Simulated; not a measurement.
# Sr2NCl: the cost of one run

Method: DFT r2SCAN, scalar-relativistic, plane waves, PAW.

### Step 1. The system as given

The structure is trigonal, space group R-3m (No. 166). Conventional cell: a = 3.889 Å, b = 3.889 Å, c = 20.898 Å, α = 90.00°, β = 90.00°, γ = 120.00°. Around Sr (site symmetry 3m) lie 3 N at 2.61 Å and 3 Cl at 3.10 Å. N (site symmetry -3m) has 6 Sr at 2.61 Å in its first shell of neighbours. Cl (site symmetry -3m) has 6 Sr at 3.10 Å in its first shell of neighbours.

Structure file:

```
Sr N Cl
1.0
     1.94430    1.12254    6.96590
    -1.94430    1.12254    6.96590
     0.00000   -2.24508    6.96590
Sr N Cl
2 1 1
Direct
  0.23080 0.23080 0.23080
  0.76920 0.76920 0.76920
  0.50000 0.50000 0.50000
  0.00000 0.00000 0.00000
```

No relaxation comes first: the listed cell is the starting point.

### Step 2. The reference cell

The reference gives a free energy of -8585.2904 eV, pressure 0.40 GPa, largest force 0.097 eV/Å and gap on the mesh 2.14 eV. It was computed beforehand with the settings of the runs below.

### Step 3. Setting up biaxial against axial strain

The cell is strained by p along both x and y and by q along z, with fractional coordinates fixed.

### Step 4. At p = -0.050, q = -0.050

Contents of input.yaml:

```yaml
crystal:
  lattice:
    - [1.8470836867, 1.0664142637, 6.617605]
    - [-1.8470836867, 1.0664142637, 6.617605]
    - [0.0, -2.1328285275, 6.617605]
  atoms:
    - { symbol: Sr, position: [0.2308, 0.2308, 0.2308] }
    - { symbol: Sr, position: [0.7692, 0.7692, 0.7692] }
    - { symbol: "N", position: [0.5, 0.5, 0.5] }
    - { symbol: Cl, position: [0.0, 0.0, 0.0] }
basis:
  ecutwfc: 500
kpoints:
  mp_grid: { grid: [12, 12, 12] }
hamiltonian:
  xc: r2scan
scf:
  occupations: { method: gaussian, width: 0.05 }
output:
  forces: true
  stress: true
  eigenvalues: true
```

On the command line:

```sh
dft run input.yaml --threads 1 --pin off --max-ram 2560MiB --backend cpu --events-out ev --progress --plain --runs-dir out
```

Q: Estimate wall time and peak memory on 1 thread of Arm Neoverse V1, shared host.

About 38 s, with a peak of 0.7 GiB.
